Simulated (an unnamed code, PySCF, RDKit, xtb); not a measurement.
# CH3F2GaSe: ranking a sample of isomers

Which of a sample of isomers of CH3F2GaSe is the most stable in the gas at 298.15 K, and what are its properties? The sample is small against all isomers, and the most stable one of this formula need not be in it.

The funnel: GFN2-xTB relaxations, single points with a density functional, relaxations at PBE0-D4/def2-SVP, harmonic vibrations (at GFN2-xTB), and a last energy at a higher level. All values are calculated.

1 further run of the same task is left out (set aside as unsound or not needed).

### Step 1. Drawing up candidates

Isomers were drawn by moving bonds and hydrogen atoms under normal valences; this is a sample, not all of them. O–O, O–halogen and N–halogen bonds and N–N–N chains are not drawn. That gives 12 candidates.

```csv
label,SMILES,spin
c024,C[Se][Ga]([F])[F],singlet
c136,F[C](F)([GaH2])[SeH],singlet
c189,F[CH2][Ga]([F])[SeH],singlet
c227,[CH3][Ga]([F])[Se]F,singlet
c332,F[Se][C@H](F)[GaH2],singlet
c453,FC(F)[Se][GaH2],singlet
c602,[F][GaH][CH2][Se]F,singlet
c603,[F][GaH][C@H](F)[SeH],singlet
c689,F[CH](F)[GaH][SeH],singlet
c693,F[CH2][GaH][Se]F,singlet
c829,FC[Se][GaH][F],singlet
c835,[F][Ga]([F])[CH2][SeH],singlet
```

Candidates are built by distance geometry, with a force field where one applies, in up to four conformers (letters a to d).

### Step 2. Cheap relaxation of all starts

All 45 starts are relaxed the same way. One of them, c603c (drawn by moving bonds, embedded by distance geometry), in full:

start.xyz reads:

```xyz
8
c603c
C      0.168795     0.316124    -0.827108
F     -1.677380     2.918422    -1.329100
F     -0.070331    -0.483882     0.303514
Ga    -1.517964     1.095005    -1.656454
Se     1.161706     1.899633    -0.318942
H     -1.709871     0.770671    -3.168546
H      0.616913    -0.162563    -1.643308
H      1.715618     2.504354    -1.608458
```

Run with:

```
xtb start.xyz --gfn 2 --opt
```

Output, cut to the lines that bear on the results:

```text
* xtb version 6.7.1
[...]
          :  # basis functions                  35          :
[...]
          :  # electrons                        30          :
[...]
          :  Hamiltonian                  GFN2-xTB          :
[...]
          :  net charge                          0          :
          :  unpaired electrons                  0          :
[...]
   *** convergence criteria satisfied after 13 iterations ***
[...]
   *** GEOMETRY OPTIMIZATION CONVERGED AFTER 45 ITERATIONS ***
[...]
   *** convergence criteria satisfied after 3 iterations ***
[...]
         ::                     SUMMARY                     ::
         :::::::::::::::::::::::::::::::::::::::::::::::::::::
         :: total energy             -17.540793834133 Eh    ::
         :: gradient norm              0.000479794613 Eh/a0 ::
         :: HOMO-LUMO gap              2.764120490854 eV    ::
         ::.................................................::
         :: SCC energy               -17.585703284727 Eh    ::
         :: -> isotropic ES            0.041414318937 Eh    ::
         :: -> anisotropic ES          0.000374419134 Eh    ::
         :: -> anisotropic XC         -0.000168931323 Eh    ::
         :: -> dispersion             -0.004876375156 Eh    ::
         :: repulsion energy           0.044909450595 Eh    ::
         :: add. restraining           0.000000000000 Eh    ::
         :: total charge               0.000000000000 e     ::
         :::::::::::::::::::::::::::::::::::::::::::::::::::::
[...]
        15        2.0000           -0.3949688             -10.7476 (HOMO)
        16                         -0.2933892              -7.9835 (LUMO)
[...]
     #   Z          covCN         q      C6AA      α(0)
     1   6          3.523     0.069    20.654     6.693
     2   9          0.693    -0.261    11.902     4.073
     3   9          1.035    -0.198    11.204     3.955
     4  31          2.735     0.229   212.916    32.723
     5  34          1.946    -0.110   239.431    26.963
     6   1          0.908     0.036     2.501     2.474
     7   1          0.925     0.079     1.988     2.205
     8   1          0.924     0.155     1.357     1.821
[...]
     #   Z sym  total        # sym  WBO       # sym  WBO       # sym  WBO
 ---------------------------------------------------------------------------
     1   6      3.787 --     5      1.021     7      0.941     3      0.862
                             4      0.735     6      0.166
     2   9      1.293 --     4      1.171
     3   9      1.195 --     1      0.862     4      0.270
     4  31      3.070 --     2      1.171     6      0.748     1      0.735
                             3      0.270     5      0.103
     5  34      2.152 --     1      1.021     8      0.940     4      0.103
     6   1      0.999 --     4      0.748     1      0.166
     7   1      0.994 --     1      0.941
     8   1      0.976 --     5      0.940
 ---------------------------------------------------------------------------
[...]
molecular dipole:
                 x           y           z       tot (Debye)
 q only:        0.198      -0.375      -0.314
   full:       -0.252      -0.713      -0.618       2.481
molecular quadrupole (traceless):
[...]
          | TOTAL ENERGY              -17.540793834133 Eh   |
          | GRADIENT NORM               0.000479794613 Eh/α |
          | HOMO-LUMO GAP               2.764120490854 eV   |
           -------------------------------------------------
[...]
```

### Step 3. What the search left

45 of the 45 relaxations converged; 22 ended on a minimum already found. 23 distinct structures remain, the lowest 22 here:

```csv
label,start,SMILES after,spin,energy (kcal/mol),note
c024c,drawn,C[Se][Ga]([F])[F],singlet,0.0,
c024b,drawn,C[Se][Ga]([F])[F],singlet,3.8,
c835c,drawn,[F][Ga]([F])[CH2][SeH],singlet,36.3,
c227a,drawn,[CH3][Ga]([F])[Se]F,singlet,37.9,
c227d,drawn,[CH3][Ga]([F])[Se]F,singlet,38.0,
c602d,drawn,[CH2][Se][GaH]([F])[F] ‡,singlet,38.5,bonds changed
c829b,drawn,FC[Se][GaH][F],singlet,41.3,
c829c,drawn,FC[Se][GaH][F],singlet,41.5,
c189c,drawn,F[CH2][Ga]([F])[SeH],singlet,44.0,
c189d,drawn,F[CH2][Ga]([F])[SeH],singlet,44.2,
c602b,drawn,[F][GaH][CH2][Se]F,singlet,71.5,
c603c,drawn,[F][GaH][C@H](F)[SeH],singlet,80.0,
c332b,drawn,[F][CH][Se].[F][GaH2] ‡,singlet,80.4,fell apart
c603b,drawn,[F][GaH][C@H](F)[SeH],singlet,81.6,
c603a,drawn,[F][GaH][C@H](F)[SeH],singlet,81.6,
c603d,drawn,[F][GaH][C@H](F)[SeH],singlet,81.8,
c453d,drawn,FC(F)[Se][GaH2],singlet,89.2,
c689a,drawn,F[CH](F)[GaH][SeH],singlet,91.6,
c693a,drawn,[F][CH2][GaH]1[F][Se]1 ‡,singlet,91.9,bonds changed
c693d,drawn,[F][CH2][GaH]1[F][Se]1 ‡,singlet,91.9,bonds changed
c693c,drawn,F[CH2][GaH][Se]F,singlet,94.1,
c332c,drawn,[F][GaH2][CH][Se][F] ‡,singlet,110.2,bonds changed
```

‡ marks the bonded skeleton alone, with all bonds drawn single: no Lewis structure was assigned that passes a check against the bond lengths.

### Step 4. Screening with a density functional

A choice of the minima (the low ones first, few conformers of a pattern, up to a cap) and the lowest that fell apart get a single point at r2SCAN-D4/def2-SVP on the tight-binding geometry, and one at HF/STO-3G for comparison. The lowest singlets are also tried as triplets at the same geometry (label ending in t). The first, c024c:

input.yaml reads:

```yaml
crystal:
  periodic: [false, false, false]
  atoms:
    - {symbol: C, position_ang: [-0.242661, 1.333852, 1.073451]}
    - {symbol: F, position_ang: [-0.112610, -1.414852, 2.959305]}
    - {symbol: F, position_ang: [0.275783, -3.533268, 0.912878]}
    - {symbol: Ga, position_ang: [0.053664, -1.811802, 1.233491]}
    - {symbol: Se, position_ang: [-0.042119, -0.070401, -0.302339]}
    - {symbol: H, position_ang: [-0.366950, 2.277267, 0.547208]}
    - {symbol: H, position_ang: [0.649353, 1.367055, 1.694671]}
    - {symbol: H, position_ang: [-1.120218, 1.128141, 1.682249]}
basis:
  gaussian: {orbitals: def2-SVP}
hamiltonian: {xc: r2scan, dispersion: d4}
scf: {lower_state_search: off}
output: {orbitals: {seedname: orbitals}}
```

Run with:

```
dft run input.yaml --threads 2 --pin off --max-ram 5220MiB --events-out events.jsonl --progress --plain --runs-dir runs
```

Output, cut to the lines that bear on the results:

```text
Warning: RAYON_NUM_THREADS=2 ignored (pool sized by the plan → 2); use --threads N
Functional definition: r2SCAN
  name "r2SCAN"
[...]
1329 factors; their error is unknown
[...]
mean field -124227.58527327 eV, -4565.2795543110 hartree, gradient 1.5e-6 eV, S^2 0.000000; 0 other end points of the search recorded, 0 dependent functions left out
reference -124227.58528502 eV, -4565.2795547429 hartree; 46, 46 occupied and 75, 75 virtual orbitals, 1329 factors
Total energy: -124227.62778732 eV, -4565.2811166737 hartree
Checks for a lower state left out: stability, starts, cluster_reference, orbital_swaps, neighbouring_geometries, increment
```

It took 3.3 s on 2 threads of Arm Neoverse V1, shared host; peak memory 0.16 GiB.

Relative energies in kcal/mol, each column from its lowest structure that stays in one piece:

```csv
label,SMILES,spin,GFN2-xTB,HF/STO-3G,r2SCAN-D4/def2-SVP
c024c,C[Se][Ga]([F])[F],singlet,0.0,0.0,0.0
c024b,C[Se][Ga]([F])[F],singlet,3.8,6.4,5.8
c835c,[F][Ga]([F])[CH2][SeH],singlet,36.3,43.2,29.0
c227a,[CH3][Ga]([F])[Se]F,singlet,37.9,35.6,43.4
c332b,[F][CH][Se].[F][GaH2] ‡,singlet,80.4,72.1,84.9
c024ct,C[Se][Ga]([F])[F],triplet,–,–,95.3
c835ct,[F][Ga]([F])[CH2][SeH],triplet,–,–,116.8
```

‡ marks the bonded skeleton alone, with all bonds drawn single: no Lewis structure was assigned that passes a check against the bond lengths.

### Step 5. A second chance for lost patterns

Some ordinary bonding patterns rearranged or fell apart under GFN2-xTB. Their starts are relaxed at r2SCAN-D4/def2-SVP instead (label ending in r). The first, c136ar:

input.yaml reads:

```yaml
crystal:
  periodic: [false, false, false]
  atoms:
    - {symbol: C, position_ang: [-0.987188, 0.177766, 0.978831]}
    - {symbol: F, position_ang: [-1.938083, 0.067199, -0.039818]}
    - {symbol: F, position_ang: [-1.647476, 0.087209, 2.188910]}
    - {symbol: Ga, position_ang: [0.409519, -1.174092, 1.113299]}
    - {symbol: Se, position_ang: [-0.061717, 1.876136, 0.919039]}
    - {symbol: H, position_ang: [1.178597, -0.643489, 2.509329]}
    - {symbol: H, position_ang: [1.217624, -2.478619, 0.774515]}
    - {symbol: H, position_ang: [1.409029, 1.767867, 1.489105]}
basis:
  gaussian: {orbitals: def2-SVP}
total_charge: 0
hamiltonian: {xc: {name: r2SCAN}, dispersion: d4}
scf: {lower_state_search: "off"}
relax: {f_tol: 0.01}
output: {orbitals: {seedname: orbitals}}
```

Run with:

```
dft run input.yaml --threads 2 --pin off --max-ram 5220MiB --events-out events.jsonl --progress --plain --runs-dir runs
```

Output, cut to the lines that bear on the results:

```text
Warning: RAYON_NUM_THREADS=2 ignored (pool sized by the plan → 2); use --threads N
[...]
Functional definition: r2SCAN
  name "r2SCAN"
[...]
1329 factors; their error is unknown
[...]
mean field -124222.10117112 eV, -4565.0780172743 hartree, gradient 9.0e-6 eV, S^2 0.000000; 0 other end points of the search recorded, 0 dependent functions left out
[...]
reference -124222.10118166 eV, -4565.0780176615 hartree; 46, 46 occupied and 75, 75 virtual orbitals, 1329 factors
relax step   1: F+E_penalty+E_count = -124222.14765010 eV  Δ(F+E_penalty+E_count) = +0.000e0 eV  max|allowed force component| = 1.925e0 eV/Å  Δτ_max = 0.0000 Å  (17 SCF iters, accepted)
[...]
relax step   5: F+E_penalty+E_count = -124223.27993231 eV  Δ(F+E_penalty+E_count) = -8.022e-2 eV  max|allowed force component| = 4.274e-1 eV/Å  Δτ_max = 0.2000 Å  (25 SCF iters, accepted)
[...]
Total energy: -124223.52212098 eV, -4565.1302362183 hartree
Atom 0 at    -1.005212    -0.014612     1.169125 Å, force    -0.002063    -0.007866    -0.001953 eV/Å
Atom 1 at    -1.876603    -0.216573     0.180968 Å, force    -0.003520    -0.000596    -0.000400 eV/Å
Atom 2 at    -1.649424     0.571089     2.178838 Å, force    -0.000330     0.004288     0.003421 eV/Å
Atom 3 at     0.669014    -1.077155     1.360372 Å, force    -0.000423    -0.000174     0.002532 eV/Å
Atom 4 at     0.466967     1.411676     0.403618 Å, force     0.002726     0.003626    -0.005811 eV/Å
Atom 5 at     1.354948    -0.980419     2.747062 Å, force    -0.001382    -0.000119    -0.000367 eV/Å
Atom 6 at     0.973188    -1.982781     0.140141 Å, force     0.002962     0.001452    -0.000885 eV/Å
Atom 7 at     0.647429     1.968752     1.753086 Å, force     0.002030    -0.000611     0.003463 eV/Å
Dipole moment:     0.100847     0.067005     0.126765 e Å
Checks for a lower state left out: stability, starts, cluster_reference, orbital_swaps, neighbouring_geometries, increment
```

Run time: 80 s. Hardware: 2 threads of Arm Neoverse V1, shared host; peak memory 0.18 GiB.

Energies at r2SCAN-D4/def2-SVP after that relaxation, from the lowest structure of the screen (which was not relaxed at this level):

```csv
label,SMILES,spin,energy (kcal/mol)
c136ar,[F][C]1([F])[GaH2][SeH]1 ‡,singlet,94.7
c332ar,[F][CH]1[GaH2][F][Se]1 ‡,singlet,104.7
```

‡ marks the bonded skeleton alone, with all bonds drawn single: no Lewis structure was assigned that passes a check against the bond lengths.

### Step 6. Third filter: density-functional geometries

3 candidates are relaxed at PBE0-D4/def2-SVP (chosen among the lowest in one piece). The first, c024c:

input.yaml reads:

```yaml
basis:
  gaussian: {orbitals: def2-SVP}
crystal:
  periodic: [false, false, false]
  atoms:
    - {symbol: C, position_ang: [-0.242661, 1.333852, 1.073451]}
    - {symbol: F, position_ang: [-0.112610, -1.414852, 2.959305]}
    - {symbol: F, position_ang: [0.275783, -3.533268, 0.912878]}
    - {symbol: Ga, position_ang: [0.053664, -1.811802, 1.233491]}
    - {symbol: Se, position_ang: [-0.042119, -0.070401, -0.302339]}
    - {symbol: H, position_ang: [-0.366950, 2.277267, 0.547208]}
    - {symbol: H, position_ang: [0.649353, 1.367055, 1.694671]}
    - {symbol: H, position_ang: [-1.120218, 1.128141, 1.682249]}
hamiltonian: {xc: pbe0, dispersion: d4}
scf: {lower_state_search: "off"}
relax: {f_tol: 0.006}
```

Run with:

```
dft run input.yaml --threads 2 --pin off --max-ram 5220MiB --events-out events.jsonl --progress --plain --runs-dir runs
```

Output, cut to the lines that bear on the results:

```text
Warning: RAYON_NUM_THREADS=2 ignored (pool sized by the plan → 2); use --threads N
[...]
Functional definition: PBE0
  name "PBE0"
[...]
1267 factors; integrals over basis functions are off by at most 3.4e-4 eV
[...]
mean field -124209.73165598 eV, -4564.6234459773 hartree, gradient 5.4e-6 eV, S^2 0.000000; 0 other end points of the search recorded, 0 dependent functions left out
[...]
reference -124209.73168609 eV, -4564.6234470836 hartree; 46, 46 occupied and 75, 75 virtual orbitals, 1267 factors
relax step   1: F+E_penalty+E_count = -124209.89052983 eV  Δ(F+E_penalty+E_count) = +0.000e0 eV  max|allowed force component| = 7.922e-1 eV/Å  Δτ_max = 0.0000 Å  (15 SCF iters, accepted)
[...]
relax step   5: F+E_penalty+E_count = -124209.93533824 eV  Δ(F+E_penalty+E_count) = -1.345e-3 eV  max|allowed force component| = 2.138e-2 eV/Å  Δτ_max = 0.0430 Å  (21 SCF iters, accepted)
[...]
Total energy: -124209.93544321 eV, -4564.6309350198 hartree
Atom 0 at    -0.245924     1.336862     1.071877 Å, force    -0.000212     0.001149    -0.001542 eV/Å
Atom 1 at    -0.082526    -1.489364     2.975832 Å, force    -0.000186    -0.001093     0.002039 eV/Å
Atom 2 at     0.256200    -3.498392     0.856711 Å, force     0.000217    -0.001501    -0.001863 eV/Å
Atom 3 at     0.057133    -1.817521     1.266019 Å, force    -0.000093     0.000497     0.002276 eV/Å
Atom 4 at    -0.031769    -0.107468    -0.242723 Å, force    -0.000398     0.001832     0.000241 eV/Å
Atom 5 at    -0.355925     2.255413     0.481436 Å, force     0.000202     0.000404    -0.000905 eV/Å
Atom 6 at     0.640762     1.414616     1.711096 Å, force    -0.001677    -0.000367    -0.000133 eV/Å
Atom 7 at    -1.143709     1.181845     1.680667 Å, force     0.002148    -0.000922    -0.000111 eV/Å
Dipole moment:    -0.053287     0.631261    -0.150574 e Å
Checks for a lower state left out: stability, starts, cluster_reference, orbital_swaps, neighbouring_geometries, increment
```

Run time: 23 s. Hardware: 2 threads of Arm Neoverse V1, shared host; peak memory 0.29 GiB.

Energy change by step (eV): 0.0000, -0.0377, -0.0394, -0.0435, -0.0448, -0.0449.

After the run. Bond lengths: F2–Ga4 1.747 Å, F3–Ga4 1.741 Å, C1–Se5 1.965 Å, Ga4–Se5 2.282 Å, C1–H6 1.097 Å, C1–H7 1.096 Å, C1–H8 1.096 Å. Angles: F2–Ga4–F3 114.9°, F2–Ga4–Se5 120.2°, F3–Ga4–Se5 124.9°, C1–Se5–Ga4 96.5°, Se5–C1–H6 105.4°, Se5–C1–H7 110.7°, Se5–C1–H8 110.9°, H6–C1–H7 109.6°, H6–C1–H8 109.6°, H7–C1–H8 110.4°.

### Step 7. Ranking at PBE0-D4/def2-SVP

```csv
label,spin,r2SCAN-D4/def2-SVP (kcal/mol),"PBE0-D4/def2-SVP, relaxed (kcal/mol)",time
c024b,singlet,5.8,0.0,2.6 min
c024c,singlet,0.0,0.2,23 s
c835c,singlet,29.0,23.7,77 s
```

c024b: Bond lengths: F2–Ga4 1.750 Å, F3–Ga4 1.741 Å, C1–Se5 1.969 Å, Ga4–Se5 2.278 Å, C1–H6 1.097 Å, C1–H7 1.096 Å, C1–H8 1.097 Å. Angles: F2–Ga4–F3 115.0°, F2–Ga4–Se5 118.8°, F3–Ga4–Se5 126.2°, C1–Se5–Ga4 95.6°, Se5–C1–H6 108.0°, Se5–C1–H7 110.5°, Se5–C1–H8 108.0°, H6–C1–H7 110.0°, H6–C1–H8 110.2°, H7–C1–H8 110.0°.

c024c: Bond lengths: F2–Ga4 1.747 Å, F3–Ga4 1.741 Å, C1–Se5 1.965 Å, Ga4–Se5 2.282 Å, C1–H6 1.097 Å, C1–H7 1.096 Å, C1–H8 1.096 Å. Angles: F2–Ga4–F3 114.9°, F2–Ga4–Se5 120.2°, F3–Ga4–Se5 124.9°, C1–Se5–Ga4 96.5°, Se5–C1–H6 105.4°, Se5–C1–H7 110.7°, Se5–C1–H8 110.9°, H6–C1–H7 109.6°, H6–C1–H8 109.6°, H7–C1–H8 110.4°.

c835c: Bond lengths: C1–Ga4 1.934 Å, F2–Ga4 1.748 Å, F3–Ga4 1.745 Å, C1–Se5 1.974 Å, C1–H6 1.097 Å, C1–H7 1.098 Å, Se5–H8 1.473 Å. Angles: C1–Ga4–F2 121.9°, C1–Ga4–F3 124.8°, F2–Ga4–F3 113.1°, Ga4–C1–Se5 101.7°, Ga4–C1–H6 116.7°, Ga4–C1–H7 111.1°, Se5–C1–H6 111.1°, Se5–C1–H7 105.7°, C1–Se5–H8 95.0°, H6–C1–H7 109.7°.

### Step 8. Are they minima? Harmonic frequencies

The lowest few in one piece go on as finalists. In this search the thermal terms come from GFN2-xTB at its own nearest minimum. The first, c024c:

start.xyz reads:

```xyz
8
c024c
C     -0.245924     1.336862     1.071877
F     -0.082526    -1.489364     2.975832
F      0.256200    -3.498392     0.856711
Ga     0.057133    -1.817521     1.266019
Se    -0.031769    -0.107468    -0.242723
H     -0.355925     2.255413     0.481436
H      0.640762     1.414616     1.711096
H     -1.143709     1.181845     1.680667
```

Run with:

```
xtb start.xyz --gfn 2 --ohess tight
```

Output, cut to the lines that bear on the results:

```text
* xtb version 6.7.1
[...]
          :  # basis functions                  35          :
[...]
          :  # electrons                        30          :
[...]
          :  Hamiltonian                  GFN2-xTB          :
[...]
          :  net charge                          0          :
          :  unpaired electrons                  0          :
[...]
   *** convergence criteria satisfied after 12 iterations ***
[...]
   *** GEOMETRY OPTIMIZATION CONVERGED AFTER 7 ITERATIONS ***
[...]
   *** convergence criteria satisfied after 3 iterations ***
[...]
         ::                     SUMMARY                     ::
         :::::::::::::::::::::::::::::::::::::::::::::::::::::
         :: total energy             -17.668279444630 Eh    ::
         :: gradient norm              0.000413235590 Eh/a0 ::
         :: HOMO-LUMO gap              2.604479158356 eV    ::
         ::.................................................::
         :: SCC energy               -17.733331148328 Eh    ::
         :: -> isotropic ES            0.049509043844 Eh    ::
         :: -> anisotropic ES         -0.002628178715 Eh    ::
         :: -> anisotropic XC          0.003161160266 Eh    ::
         :: -> dispersion             -0.004725491220 Eh    ::
         :: repulsion energy           0.065051703698 Eh    ::
         :: add. restraining           0.000000000000 Eh    ::
         :: total charge              -0.000000000000 e     ::
         :::::::::::::::::::::::::::::::::::::::::::::::::::::
[...]
        15        2.0000           -0.4155352             -11.3073 (HOMO)
        16                         -0.3198224              -8.7028 (LUMO)
[...]
     #   Z          covCN         q      C6AA      α(0)
     1   6          3.740    -0.100    22.491     6.767
     2   9          0.692    -0.260    11.888     4.071
     3   9          0.692    -0.239    11.656     4.031
     4  31          2.252     0.225   213.029    32.732
     5  34          1.830     0.088   232.758    26.585
     6   1          0.925     0.093     1.853     2.129
     7   1          0.925     0.096     1.825     2.112
     8   1          0.925     0.097     1.808     2.103
[...]
          | TOTAL ENERGY              -17.668279444631 Eh   |
          | TOTAL ENTHALPY            -17.619539645687 Eh   |
          | TOTAL FREE ENERGY         -17.664674579642 Eh   |
          | GRADIENT NORM               0.000413206652 Eh/α |
[...]
```

### Step 9. Thermal terms of the finalists

As xtb prints them, at 298.15 K, with its own treatment of low modes:

```csv
label,SMILES,spin,lowest mode (cm⁻¹),zero-point (kcal/mol),G − E (kcal/mol)
c024b,C[Se][Ga]([F])[F],singlet,81i,24.6,2.9
c024c,C[Se][Ga]([F])[F],singlet,39,24.6,2.3
c835c,[F][Ga]([F])[CH2][SeH],singlet,32,21.6,-0.7
```

c024b keeps an imaginary mode, so the thermal terms were not taken at a true minimum.

(Continued in part 2 of 2.)
